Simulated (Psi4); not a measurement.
**SnNH5 (SMILES [NH2][SnH3]) at UMN12-L-D3(BJ)+ATM/def2-SVPD (density fitting, core potential)**

What is the energy change on altering one bond length of SnNH5 at UMN12-L-D3(BJ)+ATM/def2-SVPD (density fitting, core potential)? 

The calculation is run with Psi4 1.11.

5 further runs of the same task are left out: 1 that didn't finish, 4 set aside as unsound or not needed.

## 1. The molecule

The species is SnNH5 (7 atoms), meant as a singlet with charge 0. As SMILES, `[NH2][SnH3]`. The shape is that of a PBE0-D4/def2-TZVP optimisation.

Bond lengths: N1–Sn2 2.032 Å, N1–H3 1.012 Å, N1–H4 1.012 Å, Sn2–H5 1.704 Å, Sn2–H6 1.704 Å, Sn2–H7 1.717 Å. Angles: N1–Sn2–H5 105.9°, N1–Sn2–H6 105.9°, N1–Sn2–H7 113.4°, Sn2–N1–H3 112.9°, Sn2–N1–H4 112.9°, H5–Sn2–H6 112.1°, H5–Sn2–H7 109.7°, H6–Sn2–H7 109.7°, H3–N1–H4 107.1°.

## 2. The charge distribution at UMN12-L-D3(BJ)+ATM/def2-SVPD (density fitting, core potential)

Contents of job.py:

```python
import psi4

psi4.set_memory('1600 MB')
psi4.set_num_threads(1)
psi4.core.set_output_file('h5nsn.out', False)

mol = psi4.geometry("""
0 1
N     -0.499600    -1.183300     0.116600
Sn     0.136800     0.730400    -0.135600
H     -0.001800    -1.844500    -0.466500
H     -0.413700    -1.504900     1.072700
H     -0.115800     1.092800    -1.781700
H     -0.836300     1.684400     0.888000
H      1.791700     0.957100     0.260900
""")

options = {'reference': 'uks', 'scf_type': 'mem_df'}
psi4.set_options(options)

result, w = psi4.energy('mn12-l-d3bjatm/def2-SVPD', return_wfn=True)
psi4.oeprop(w, 'NO_OCCUPATIONS')
print(f'mn12-l-d3bjatm/def2-SVPD energy: {result:.10f} Eh')
for k, v in sorted(psi4.core.scalar_variables().items()):
    print(f'{k:45s} {v:18.10f}')
```

Started as:

```bash
$ python job.py
```

h5nsn.out:

```text
[...]
    !!!  WARNING: ECP capability is in beta. Please check occupations closely.  !!!
[...]
  Running in c1 symmetry.
[...]
  Nuclear repulsion =   82.274392682465674
[...]
  Multiplicity = 1
[...]
  Nalpha       = 17
  Nbeta        = 17
[...]
    Number of basis functions: 92
[...]
   @DF-UKS iter   1:  -269.60539867581053   -8.96543e-01   9.03488e-03 DIIS/ADIIS
[...]
   @DF-UKS iter   9:  -269.96567415590010   -2.08266e-08   2.74686e-07 DIIS
[...]
   @S^2 Observed:               -2.131628207E-14
[...]
    Orbital Energies [Eh]
    ---------------------
    Alpha Occupied:
       1A    -14.704155     2A     -5.098808     3A     -3.397784
       4A     -3.396967     5A     -3.396356     6A     -0.929559
       7A     -0.919695     8A     -0.919072     9A     -0.914477
      10A     -0.914209    11A     -0.809820    12A     -0.486737
      13A     -0.440490    14A     -0.338499    15A     -0.300409
      16A     -0.299718    17A     -0.232653
    Alpha Virtual:
      18A     -0.034623    19A     -0.016759    20A      0.011209
      21A      0.011320    22A      0.019227    23A      0.043020
      24A      0.061536    25A      0.074176    26A      0.075059
[...]
  @DF-UKS Final Energy:  -269.96567415590010
   => Energetics <=
    Nuclear Repulsion Energy =             82.2743926824656739
    One-Electron Energy =                -616.0704440585798238
    Two-Electron Energy =                 288.4845321224578356
    DFT Exchange-Correlation Energy =     -24.6531650984106605
    Empirical Dispersion Energy =          -0.0009898038330985
    VV10 Nonlocal Energy =                  0.0000000000000000
    Total Energy =                       -269.9656741559001034
[...]
 Multipole Moments:
 ------------------------------------------------------------------------------------
     Multipole            Electronic (a.u.)      Nuclear  (a.u.)        Total (a.u.)
 ------------------------------------------------------------------------------------
 L = 1.  Multiply by 2.5417464519 to convert [e a0] to [Debye]
 Dipole X            :          5.0486343           -4.6674853            0.3811490
 Dipole Y            :         17.4711741          -17.5741238           -0.1029497
 Dipole Z            :         -2.5058420            2.6304411            0.1245991
 Magnitude           :                                                    0.4140026
[...]
```

On the terminal:

```text
mn12-l-d3bjatm/def2-SVPD energy: -269.9656741559 Eh
CURRENT ENERGY                                   -269.9656741559
CURRENT REFERENCE ENERGY                         -269.9656741559
DD SOLVATION ENERGY                                 0.0000000000
DFT FUNCTIONAL TOTAL ENERGY                      -269.9646843521
DFT TOTAL ENERGY                                 -269.9656741559
DFT VV10 ENERGY                                     0.0000000000
DFT XC ENERGY                                     -24.6531650984
DISPERSION CORRECTION ENERGY                       -0.0009898038
GRID ELECTRONS ALPHA                               17.0000002206
GRID ELECTRONS BETA                                17.0000002206
GRID ELECTRONS TOTAL                               34.0000004411
MN12-L-D3(BJ)ATM DISPERSION CORRECTION ENERGY      -0.0009898038
NUCLEAR REPULSION ENERGY                           82.2743926825
ONE-ELECTRON ENERGY                              -616.0704440586
PCM POLARIZATION ENERGY                             0.0000000000
PE ENERGY                                           0.0000000000
SCF ITERATION ENERGY                             -269.9656741559
SCF ITERATIONS                                      9.0000000000
SCF TOTAL ENERGY                                 -269.9656741559
TWO-ELECTRON ENERGY                               288.4845321225
XC GRID RADIAL POINTS                              75.0000000000
XC GRID SPHERICAL POINTS                          302.0000000000
XC GRID TOTAL POINTS                           153120.0000000000
```

Wall time 17 s (1 thread of Intel Xeon at 2.60GHz (Ice Lake), shared host); peak memory 1.2 GiB.

## 3. The distorted shape

Contents of job.in:

```
memory 1600 mb

molecule system {
  0 1
  N     -0.563241    -1.374674     0.141820
  Sn     0.136800     0.730400    -0.135600
  H     -0.065441    -2.035874    -0.441280
  H     -0.477341    -1.696274     1.097920
  H     -0.115800     1.092800    -1.781700
  H     -0.836300     1.684400     0.888000
  H      1.791700     0.957100     0.260900
  symmetry c1
}

set globals {
  reference uks
  scf_type mem_df
  guess_mix true
}

energy_value, wavefunction = energy("mn12-l-d3bjatm/def2-SVPD", return_wfn=True)
oeprop(wavefunction, "NO_OCCUPATIONS")
```

Started as:

```bash
$ psi4 -i job.in -o job.out -n 1
```

job.out:

```text
[...]
    !!!  WARNING: ECP capability is in beta. Please check occupations closely.  !!!
[...]
  Running in c1 symmetry.
[...]
  Nuclear repulsion =   77.774954471435606
[...]
  Multiplicity = 1
[...]
  Nalpha       = 17
  Nbeta        = 17
[...]
    Number of basis functions: 92
[...]
   @DF-UKS iter   1:  -269.62014948201153   -1.00061e+00   8.66893e-03 ADIIS/DIIS
[...]
   @DF-UKS iter  12:  -269.95703101305935   -1.53362e-08   4.86799e-07 DIIS
[...]
   @S^2 Observed:                6.258023433E-09
[...]
    Orbital Energies [Eh]
    ---------------------
    Alpha Occupied:
       1A    -14.701984     2A     -5.107257     3A     -3.405951
       4A     -3.405158     5A     -3.404775     6A     -0.927464
       7A     -0.926948     8A     -0.926293     9A     -0.921794
      10A     -0.921535    11A     -0.796026    12A     -0.486524
      13A     -0.425538    14A     -0.323143    15A     -0.307210
      16A     -0.301808    17A     -0.221991
    Alpha Virtual:
      18A     -0.040247    19A     -0.034151    20A      0.007788
      21A      0.008192    22A      0.014504    23A      0.044847
      24A      0.057597    25A      0.069984    26A      0.076613
[...]
  @DF-UKS Final Energy:  -269.95703101305935
   => Energetics <=
    Nuclear Repulsion Energy =             77.7749544714356063
    One-Electron Energy =                -607.0573317124167261
    Two-Electron Energy =                 283.9239072405891875
    DFT Exchange-Correlation Energy =     -24.5975744494722512
    Empirical Dispersion Energy =          -0.0009865631952335
    VV10 Nonlocal Energy =                  0.0000000000000000
    Total Energy =                       -269.9570310130593498
[...]
 Multipole Moments:
 ------------------------------------------------------------------------------------
     Multipole            Electronic (a.u.)      Nuclear  (a.u.)        Total (a.u.)
 ------------------------------------------------------------------------------------
 L = 1.  Multiply by 2.5417464519 to convert [e a0] to [Debye]
 Dipole X            :          5.7279364           -5.2784487            0.4494877
 Dipole Y            :         19.5715060          -19.4113438            0.1601623
 Dipole Z            :         -2.7876952            2.8725570            0.0848617
 Magnitude           :                                                    0.4846573
[...]
```

Run time: 21 s. Hardware: 1 thread of Intel Xeon at 2.60GHz (Ice Lake), shared host; peak memory 1.2 GiB.

## 4. Summary of results

Level: UMN12-L-D3(BJ)+ATM/def2-SVPD (density fitting, core potential).

```
                                                          quantity          value
                                         first shape: total energy  -269.96567 Eh
                                        first shape: dipole moment         1.05 D
                                          first shape: HOMO energy       -6.33 eV
                                          first shape: LUMO energy       -0.94 eV
                                        first shape: HOMO–LUMO gap        5.39 eV
                                    first shape: dispersion energy   -2.60 kJ/mol
                                     distorted shape: total energy  -269.95703 Eh
                                    distorted shape: dipole moment         1.23 D
                                      distorted shape: HOMO energy       -6.04 eV
                                      distorted shape: LUMO energy       -1.10 eV
                                    distorted shape: HOMO–LUMO gap        4.95 eV
                                distorted shape: dispersion energy   -2.59 kJ/mol
energy change with the N1–Sn2 bond stretched from 2.032 to 2.236 Å       0.235 eV
```

**Reading.** With the N1–Sn2 bond stretched from 2.032 to 2.236 Å the energy rises by 0.24 eV (5.4 kcal/mol). The first shape isn't relaxed at this level, so the change isn't measured from a minimum.
